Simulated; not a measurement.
# N on a two-dimensional sheet of Nb₂N of the M2X type: a line through a two-coordinate scan, part 2 of 4

Aim: follow the energy of N on a two-dimensional sheet of Nb₂N of the M2X type (3 atoms of substrate and one adsorbate in a 1 × 1 cell) along one coordinate, height of N4 above the plane of Nb1, with the other held at position of N4 along the long diagonal of the hexagonal surface cell, from above Nb1 = 1.2 Å.

DFT PBE+D3(BJ), scalar-relativistic, plane waves, PAW.

### Step 5. The run at (1.2 Å, 2.15 Å)

input.yaml

```yaml
crystal:
  lattice:
    - [3.1149508386, 0.0, 0.0]
    - [-1.5574754193, 2.6976265578, 0.0]
    - [0.0, 0.0, 19.2644701029]
  atoms:
    - { symbol: Nb, position: [0.3333333333, 0.6666666667, 0.3251825806] }
    - { symbol: Nb, position: [0.6666666667, 0.3333333333, 0.207636129] }
    - { symbol: "N", position: [0.0, 0.0, 0.2664093548] }
    - { symbol: "N", position: [0.5555555556, 0.4444444444, 0.436787], spin: 3.0 }
basis:
  ecutwfc: 420
kpoints:
  mp_grid: { grid: [9, 9, 1] }
hamiltonian:
  xc: pbe
  pseudopotentials: { kind: paw, paw: { folder: soft_1 } }
  dispersion: d3bj
scf:
  occupations: { method: gaussian, width: 0.1 }
output:
  forces: true
  eigenvalues: true
  populations: true
  write_density: true
  write_potential: true
  elf: true
  volumetric_format: npy
magnetization:
  spin_polarized: true
efield:
  axis: 3
  dipole_correction: true
  ramp_width: 0.04
```

The run is started by

```sh
dft run input.yaml --threads 1 --pin off --max-ram 3072MiB --backend cpu --events-out ev --progress --plain --runs-dir out
```

Standard output:

```text
Warning: RAYON_NUM_THREADS=1 ignored (pool sized by the plan → 1); use --threads N
Engine: dft, aarch64-unknown-linux-gnu
Pseudopotentials: kind: paw
Pseudopotential: Nb, paw, valence charge 13, recommended cutoff 420 eV (normal), <dir>
Pseudopotential: N, paw, valence charge 5, recommended cutoff 420 eV (normal), <dir>
Functional definition: PBE
  parameter kappa = 0.804
  parameter beta = 0.06672455060314922
  exchange = pbe_x(kappa = kappa, mu = beta*pi^2/3)
  correlation = pbe_c(beta = beta)
Crystal: 4 atoms, lattice volume = 161.879 Å³
Basis set: ecut = 420 eV, 3161 PW (Γ), exchange–correlation on 48×48×270 points (8 copies of the dense FFT grid, shifted against one another)
Bands: 24, of which v1, the nominal top of the filled ones, is band 18 counted from 1 (17 counted from 0)
Symmetry: 2 space group operations
k-points: 25 of 81 (time reversal used)
Non-local potential: Nb, projectors of the file, l = 0: 3, l = 1: 2, l = 2: 2, l = 3: 1
Non-local potential: N, projectors of the file, l = 0: 2, l = 1: 2, l = 2: 1
PAW form: soft (Blöchl's): semilocal exchange-correlation on the pseudo side does not see the compensation charge
PAW one-centre angular grid: Nb, 590 points (default); XC on 64 Gauss nodes
PAW one-centre angular grid: N, 110 points (default); XC on 64 Gauss nodes
Initial density: superposition of atomic densities (neutral atoms: chi_scale 0, normalization atom)
Starting moments: Σ|m| = 3 μB on 1 of 4 sites
Initial wavefunctions: pseudopotential atomic-orbital guess
Functional: x = pbe(κ = 0.804, μ = 0.2195149727645171), c = pbe(β = 0.06672455060314922)
SCF iter   1: F=—  HF=-9874.816751 eV  |F-HF|=—  |Δ(HF+E_count)|=         —  Δρ=5.46e-2 (↑4.58e-2 ↓5.46e-2)  dr2=2.09e1  dr2_m=9.63e-1  M=1.308 μB ∫|m|=1.736 μB  β_m=0.53  ethr=3.10e-3  p=-0.000 e·Å  D=-1.25e-6 V/Å  ΔV_dip=0.00 eV  dr2_dipole=1.74e0  V_vac-E_F(+/−)=5.91/5.91 eV  ⟨swp⟩=7.7  Hψ=6538  notcnv=0
Mixer restart at iter 1: flushing history
efield: sawtooth ramp at fractional position 0.8022 (placed from the atoms, in the widest stretch of the axis that holds none; the zero of the levels goes with the place), width 0.0400; the density the first Hamiltonian is built on has a dipole p = -0.000 e·Å; the dipole correction subtracts the counter field D = -1.25e-6 V/Å, which shifts the + side's vacuum level by +0.00 eV against the − side's; the planar-averaged density in the ramp window peaks in size at 4.1e-6 e/Å³
preconditioner: auto → LDOS  [metal: Δε(μ)=0.026 eV  Ē_g=8.941 eV  σ=0.100 eV  W_gap=0.14  n_scr=12 (ndim 8)  ℏωp=13.1 eV  f_vac=0.583  D(μ)=3.24/eV (n_scr^D=10)]
spin=Collinear: LDOS preconditioning applied to the charge; magnetization (m = ρ↑ − ρ↓) channel mixes plain (no charge-response kernel on spin).
SCF iter   2: F=—  HF=-9872.398124 eV  |F-HF|=—  |Δ(HF+E_count)|=    2.42e0  Δρ=3.50e-2 (↑2.88e-2 ↓3.50e-2)  dr2=8.90e0  dr2_m=5.05e-1  M=1.043 μB ∫|m|=1.471 μB  β_m=0.55  ethr=3.10e-3  p=-0.030 e·Å  D=-3.36e-2 V/Å  ΔV_dip=0.65 eV  dr2_dipole=1.40e0  V_vac-E_F(+/−)=6.31/5.66 eV  ⟨swp⟩=3.6  Hψ=2792  notcnv=0  defer=50
density mixer auto → msr1: a metal under ldos (density of states about μ 1.69 of a free-electron gas's, 12 screened modes)
SCF iter   3: F=—  HF=-9870.375087 eV  |F-HF|=—  |Δ(HF+E_count)|=    2.02e0  Δρ=6.52e-3 (↑6.52e-3 ↓4.97e-3)  dr2=2.36e-1  dr2_m=7.14e-3  M=0.750 μB ∫|m|=1.129 μB  β_m=0.63  ethr=3.10e-3  p=-0.124 e·Å  D=-1.39e-1 V/Å  ΔV_dip=2.68 eV  dr2_dipole=5.68e-2  V_vac-E_F(+/−)=7.66/4.99 eV  ⟨swp⟩=3.9  Hψ=3265  notcnv=0  defer=50
SCF iter   4: F=—  HF=-9870.399276 eV  |F-HF|=—  |Δ(HF+E_count)|=   2.42e-2  Δρ=4.18e-3 (↑4.18e-3 ↓2.81e-3)  dr2=2.46e-2  dr2_m=1.30e-2  M=0.882 μB ∫|m|=1.271 μB  β_m=0.63  ethr=6.56e-4  p=-0.143 e·Å  D=-1.59e-1 V/Å  ΔV_dip=3.07 eV  dr2_dipole=3.15e-4  V_vac-E_F(+/−)=7.84/4.77 eV  ⟨swp⟩=2.4  Hψ=2336  notcnv=0  defer=48
SCF iter   5: F=—  HF=-9870.411580 eV  |F-HF|=—  |Δ(HF+E_count)|=   1.23e-2  Δρ=2.74e-3 (↑2.74e-3 ↓2.31e-3)  dr2=3.41e-3  dr2_m=8.44e-3  M=0.915 μB ∫|m|=1.330 μB  β_m=0.81  ethr=6.84e-5  p=-0.143 e·Å  D=-1.60e-1 V/Å  ΔV_dip=3.09 eV  dr2_dipole=5.28e-4  V_vac-E_F(+/−)=7.84/4.75 eV  ⟨swp⟩=2.2  Hψ=1717  notcnv=0  defer=48
SCF iter   6: F=—  HF=-9870.419756 eV  |F-HF|=—  |Δ(HF+E_count)|=   8.18e-3  Δρ=1.08e-3 (↑1.08e-3 ↓1.05e-3)  dr2=1.21e-3  dr2_m=1.60e-3  M=0.974 μB ∫|m|=1.444 μB  β_m=0.91  ethr=9.49e-6  p=-0.145 e·Å  D=-1.62e-1 V/Å  ΔV_dip=3.12 eV  dr2_dipole=3.54e-4  V_vac-E_F(+/−)=7.81/4.70 eV  ⟨swp⟩=3.5  Hψ=2562  notcnv=0  defer=48
SCF iter   7: F=—  HF=-9870.419681 eV  |F-HF|=—  |Δ(HF+E_count)|=   7.45e-5  Δρ=3.05e-4 (↑2.53e-4 ↓3.05e-4)  dr2=2.27e-4  dr2_m=8.38e-5  M=0.993 μB ∫|m|=1.500 μB  β_m=0.91  ethr=3.37e-6  p=-0.144 e·Å  D=-1.61e-1 V/Å  ΔV_dip=3.11 eV  dr2_dipole=9.41e-6  V_vac-E_F(+/−)=7.81/4.70 eV  ⟨swp⟩=3.2  Hψ=2325  notcnv=0  defer=48
SCF iter   8: F=—  HF=-9870.419719 eV  |F-HF|=—  |Δ(HF+E_count)|=   3.82e-5  Δρ=7.80e-5 (↑7.75e-5 ↓7.80e-5)  dr2=1.31e-5  dr2_m=7.10e-6  M=0.995 μB ∫|m|=1.513 μB  β_m=0.93  ethr=6.31e-7  p=-0.144 e·Å  D=-1.61e-1 V/Å  ΔV_dip=3.11 eV  dr2_dipole=6.39e-7  V_vac-E_F(+/−)=7.80/4.69 eV  ⟨swp⟩=2.3  Hψ=2069  notcnv=0  defer=48
SCF iter   9: F=—  HF=-9870.419728 eV  |F-HF|=—  |Δ(HF+E_count)|=   8.78e-6  Δρ=4.49e-5 (↑4.49e-5 ↓2.31e-5)  dr2=3.67e-6  dr2_m=1.34e-6  M=0.996 μB ∫|m|=1.519 μB  β_m=0.89  ethr=3.63e-8  p=-0.144 e·Å  D=-1.61e-1 V/Å  ΔV_dip=3.11 eV  dr2_dipole=5.16e-8  V_vac-E_F(+/−)=7.80/4.69 eV  ⟨swp⟩=3.0  Hψ=2363  notcnv=0  defer=48
SCF iter  10: F=—  HF=-9870.419730 eV  |F-HF|=—  |Δ(HF+E_count)|=   1.72e-6  Δρ=1.91e-5 (↑1.16e-5 ↓1.91e-5)  dr2=9.57e-7  dr2_m=2.82e-7  M=0.997 μB ∫|m|=1.522 μB  β_m=0.89  ethr=1.02e-8  p=-0.144 e·Å  D=-1.61e-1 V/Å  ΔV_dip=3.11 eV  dr2_dipole=5.07e-8  V_vac-E_F(+/−)=7.80/4.69 eV  ⟨swp⟩=3.3  Hψ=2354  notcnv=0  defer=48
SCF iter  11: F=—  HF=-9870.419730 eV  |F-HF|=—  |Δ(HF+E_count)|=   3.53e-7  Δρ=6.01e-6 (↑5.33e-6 ↓6.01e-6)  dr2=7.41e-8  dr2_m=3.03e-8  M=0.998 μB ∫|m|=1.523 μB  β_m=0.91  ethr=2.66e-9  p=-0.144 e·Å  D=-1.61e-1 V/Å  ΔV_dip=3.11 eV  dr2_dipole=7.28e-10  V_vac-E_F(+/−)=7.80/4.69 eV  ⟨swp⟩=2.3  Hψ=1796  notcnv=0  defer=48
SCF iter  12: F=—  HF=-9870.419730 eV  |F-HF|=—  |Δ(HF+E_count)|=   7.72e-8  Δρ=2.25e-6 (↑2.25e-6 ↓1.98e-6)  dr2=9.51e-9  dr2_m=4.62e-9  M=0.998 μB ∫|m|=1.523 μB  β_m=0.95  ethr=2.06e-10  p=-0.144 e·Å  D=-1.61e-1 V/Å  ΔV_dip=3.11 eV  dr2_dipole=5.78e-11  V_vac-E_F(+/−)=7.80/4.69 eV  ⟨swp⟩=3.4  Hψ=2491  notcnv=0  defer=48
SCF iter  13: F=-9870.419730 eV  HF=-9870.419730 eV  |F-HF|=5.40e-10  |Δ(HF+E_count)|=   1.21e-8  Δρ=6.98e-7 (↑5.39e-7 ↓6.98e-7)  dr2=1.61e-9  dr2_m=3.47e-10  M=0.998 μB ∫|m|=1.524 μB  ethr=2.64e-11  p=-0.144 e·Å  D=-1.61e-1 V/Å  ΔV_dip=3.11 eV  dr2_dipole=5.65e-11  V_vac-E_F(+/−)=7.80/4.69 eV  ⟨swp⟩=15.5  Hψ=10069  notcnv=0
SCF 1 converged in 13 iterations: F = -9870.419730 eV  dr2 = 1.61e-9
WARN: The output density's exchange-correlation potential varies sharply where the density is thin. Do not read a vacuum level from v_tot or v_xc, or from such a field of the output density. On a cell that repeats whose density bears no net charge and no dipole along the vacuum's axis use v_es (v_loc + v_h of the components); under efield.dipole_correction with no amplitude use v_es + v_field, which holds any external_charges[].barrier, or the levels of the report's work_function block, which leave it out; under a non-zero efield.amplitude the vacuum is tilted and has no level; on a cell that repeats and bears such a dipole with no correction it is tilted too, and efield.dipole_correction with no amplitude gives each side of its ramp a level where efield: is served; in a cell that repeats whose density bears a net charge (total_charge, or a fill off its count) it is curved and has none; of a slab under crystal.periodic whose density bears no net charge use v_es, which has a level on each side, short of where the two are joined; of another it falls or rises all the way out and has none; of a slab beside external_charges read slab_vacuum_level instead, which it has where they leave it neutral. The grid or the basis barely resolves most such structure, and the values can differ between equally converged runs; as a rule a tighter scf.convergence.dr2_threshold does not remove it. Where the density itself ripples (under the LDA too) a higher basis.ecutwfc lessens it. The files hold the spikes' plane waves up to the density's cutoff. Files: v_tot_of_output_density and the like, and their columns of v_z.tsv (output.write_potential); v_xc_of_output_density and the like, and their columns of v_comp_z.tsv (output.write_potential_components). Measured: with its Gaussian average of σ = 0.25 Å subtracted twice, the exchange-correlation potential is over 0.1 eV at 37 of the grid points where the equally averaged density (valence and model cores) is under 1e-3 e/Å³, and 0.271 eV at the most among them, at an averaged density of 1.4e-7 e/Å³. The input density's (outcome.potential() and, of a run that writes arrays, v_tot and v_xc) is over 0.1 eV, so measured, at 8 points of its own thin density, 0.130 eV at the most. See output.write_potential in the manual, Limitations
SCF converged after 13 iterations
Magnetization: 0.9979 μB (18.4990 up, 17.5010 down)
Absolute magnetization: 1.5245 μB (∫|ρ↑−ρ↓|, with the PAW one-centre terms)
Spin contamination: 0.1700 ħ² per cell (⟨S²⟩ above its minimum at these occupations)
Per-site moments (μB) at R_I (Å): [(-0.11456372971709418, 0.8766243682555641), (0.022743262286530164, 0.876624368255564), (0.005929085120274857, 0.876624368255564), (1.0713968882043692, 1.0154514641367343)]
Free energy (F): -9870.419730 eV
Harris-Foulkes:  -9870.419730 eV  (|F-HF|=5.40e-10)
Internal energy: -9870.406511 eV  (E = F + TS)
E sigma→0 (E₀):  -9870.413121 eV
Entropy (-TS):   -0.013219 eV (-3.305 meV/atom)
Fermi energy:    0.595853 eV
Dipole field:    D = -0.161340 V/Å  (p = -0.144334 e·Å, saw-weighted, corrected)
Work function:   Φ+ = 7.8026 eV   Φ− = 4.6945 eV
Levels:          The Fermi level and band energies are counted from a zero that moves with the ramp; work functions are not
--- Per-component energies (eV) ---
  E_band       = -689.887233
  E_kinetic    = 988.859764
  E_local      = -25226.675354  (includes V_loc(G=0)·N_el)
  E_nonlocal   = 260.704491
  E_hartree    = 12054.289343
  E_xc         = -445.277807
  E_vxc        = -545.106562  (∫ρ·V_xc dr)
  E_paw        = -6417.935629  (= ΣΔE_a)
  E_vpaw       = -272.680671  (= ΣTr[D̂ρ^β])
  E_aug_tail   = 0.001664  (compensation charges beyond the density's cutoff)
  E_efield     = 0.011643  (sawtooth field / dipole correction)
  E_vefield    = -3.572782  (∫n·V_field dr)
  E_ewald      = 8916.775475
  E_disp       = -1.160102  (pairwise vdW)
  E_smearing   = -0.013219  (= −TS)
  E_closure    = -0.000000  (closes the sum)
  Σ components = -9870.419730   (vs F -9870.419730, Δ=0.00e0)
--- Forces (eV/Å), atoms counted from 1 ---
  atom   1  Nb     0.67166071    -0.38778349     4.45920441
  atom   2  Nb    -0.12147113     0.07013139    -0.40369028
  atom   3  N     -0.22844610     0.13189341    -0.22917350
  atom   4  N     -0.32174143     0.18575750    -3.82632735
  max |Σ_I F_I| component: 1.33e-5 eV/Å
--- Band table (eV; the first three rows and the last of 50) ---
  k-point 0 ↑: bands = ["-55.0208", "-54.8015", "-31.5703", "-30.8112", "-30.7931", "-30.6438", "-30.5617", "-30.5492", "-15.9001", "-12.4578", "-7.1554", "-5.9106", "-5.9070", "-1.5070", "-0.5564", "-0.4297", "-0.3635", "-0.0658", "0.6531", "0.7808", "1.6336", "1.6885", "2.1983", "2.7118"]
  k-point 1 ↑: bands = ["-55.0077", "-54.7948", "-31.5522", "-30.9058", "-30.8219", "-30.6747", "-30.5940", "-30.5660", "-15.8434", "-12.3851", "-6.8976", "-6.0896", "-5.8480", "-1.3921", "-1.0292", "-0.5085", "-0.2129", "-0.0499", "0.3803", "0.7519", "1.2625", "1.6700", "2.5049", "3.0120"]
  k-point 2 ↑: bands = ["-54.9742", "-54.7782", "-31.5254", "-31.1226", "-30.8890", "-30.8135", "-30.6277", "-30.5941", "-15.7356", "-12.1867", "-6.5632", "-6.1193", "-5.7333", "-1.9694", "-1.3820", "-0.7982", "-0.3263", "0.2277", "0.4889", "0.8596", "1.4105", "1.9382", "2.5888", "3.4246"]
  k-point 24 ↓: bands = ["-55.0288", "-54.7278", "-31.7656", "-31.4544", "-31.1167", "-30.9736", "-30.7633", "-30.6551", "-15.6587", "-9.9557", "-6.8525", "-5.6720", "-5.4388", "-3.0269", "-0.8309", "-0.5300", "0.4143", "1.7853", "1.8618", "2.3493", "2.5783", "3.1514", "3.3605", "4.0229"]
--- Löwdin populations: 4 sites ---
  site symbol       q [e]    m [muB]
     0     Nb     12.3853    -0.2850
     1     Nb     12.6486     0.0466
     2      N      5.4984     0.0057
     3      N      5.2561     1.2361
  spilling = 0.005879 (of n_electrons = 36.000000)
```

It took 58 s on 1 thread of Arm Neoverse N1, shared host; peak memory 0.46 GiB.

This gives work function 7.80 eV (top face), 4.69 eV (bottom face); dipole along +c -0.144 e·Å per cell.

Plane-averaged electrostatic potential energy of an electron across the slab, counted from the Fermi level:

(z (Å), V (eV)): (0.00, 4.69), (0.29, 4.68), (0.57, 4.67), (0.86, 4.65), (1.14, 4.61), (1.43, 4.53), (1.71, 4.37), (2.00, 4.07), (2.28, 3.51), (2.57, 2.47), (2.85, 0.56), (3.14, -3.39), (3.42, -10.04), (3.71, -16.37), (4.00, -19.16), (4.28, -17.19), (4.57, -13.47), (4.85, -11.42), (5.14, -11.04), (5.42, -11.62), (5.71, -13.92), (5.99, -17.83), (6.28, -19.72), (6.56, -16.80), (6.85, -10.13), (7.42, 1.41), (7.71, 2.66), (7.99, 0.15), (8.28, -2.60), (8.56, -1.97), (8.85, 1.92), (9.13, 5.84), (9.42, 7.11), (9.70, 7.55), (9.99, 7.71), (10.27, 7.77), (10.56, 7.79), (10.85, 7.80), (11.13, 7.80), (11.42, 7.80), (11.70, 7.80), (11.99, 7.80), (12.27, 7.80), (12.56, 7.80), (12.84, 7.80), (13.13, 7.80), (13.41, 7.80), (13.70, 7.80), (13.98, 7.80), (14.27, 7.80)

Site by site:

| atom | moment in the atom's sphere (μB) | Löwdin electrons |
| --- | --- | --- |
| Nb1 | -0.11 | 12.39 |
| Nb2 | 0.02 | 12.65 |
| N3 | 0.01 | 5.50 |
| N4 | 1.07 | 5.26 |

The Löwdin counts miss 0.21 of the 36 electrons, which the atomic orbitals do not span, so they are no charges.

Axes a, b and c in the maps are those of this run's conventional cell (a, b, c = 5.395, 3.115, 19.264 Å).

Density in a lattice plane of the grid's cell (edges 5.40 and 19.26 Å, at 0.000 of the third edge), which holds Nb and N.

Values in e/Å³, 12 rows by 6 columns:
```
0.00 0.00 0.00 0.00 0.00 0.00
0.00 0.00 0.00 0.00 0.00 0.00
0.00 0.00 0.00 0.00 0.00 0.00
0.00 0.00 0.00 0.00 0.00 0.00
0.00 0.00 0.00 0.00 0.00 0.00
0.01 0.01 0.01 0.07 0.05 0.01
0.05 0.06 0.16 2.29 0.87 0.06
0.22 0.99 4.83 0.86 0.18 0.20
3.20 0.54 0.23 0.36 1.49 0.68
0.13 0.15 0.15 0.26 1.70 0.27
0.01 0.01 0.01 0.01 0.01 0.01
0.00 0.00 0.00 0.00 0.00 0.00
```
Columns run along the first of these edges and rows up along the second, over one cell in 6 and 12 even steps from the bottom left corner. Atoms in the plane (fractional): Nb at (0.33, 0.33), Nb at (0.67, 0.21), N at (0.00, 0.27), N at (0.56, 0.44).

ELF in the same plane.

Ten even steps from '0' (0.00) to '9' (0.89):
```
000000
000000
000000
000000
000000
000000
000000
000000
000000
000770
003790
102971
237252
828334
462254
436424
668121
445101
000000
000000
```
Columns run along the first of these edges and rows up along the second, over one cell in 6 and 20 even steps from the bottom left corner. Atoms in the plane (fractional): Nb at (0.33, 0.33), Nb at (0.67, 0.21), N at (0.00, 0.27), N at (0.56, 0.44).

Both are smooth fields of the valence electrons: close to the nuclei they are not physical.

Spin density (up less down) in a lattice plane of the grid's cell (edges 5.40 and 19.26 Å, at 0.000 of the third edge), which holds Nb and N.

Ten even steps from '0' (-0.06 e/Å³) to '9' (0.65 e/Å³):
```
000000
000000
000000
000000
000000
000000
000000
000000
000000
000000
001930
000110
000000
000000
000010
000000
000000
000000
000000
000000
```
Columns run along the first of these edges and rows up along the second, over one cell in 6 and 20 even steps from the bottom left corner. Atoms in the plane (fractional): Nb at (0.33, 0.33), Nb at (0.67, 0.21), N at (0.00, 0.27), N at (0.56, 0.44).

Maxima of ELF outside the ion cores: 0.92 beside N, off the lines to its neighbours, 0.7 Å from N; 0.86 in the shell around N, 0.7 Å from N; 0.78 between the atoms, 2.0 Å from Nb.

(Part 2 of 4 ends here.)
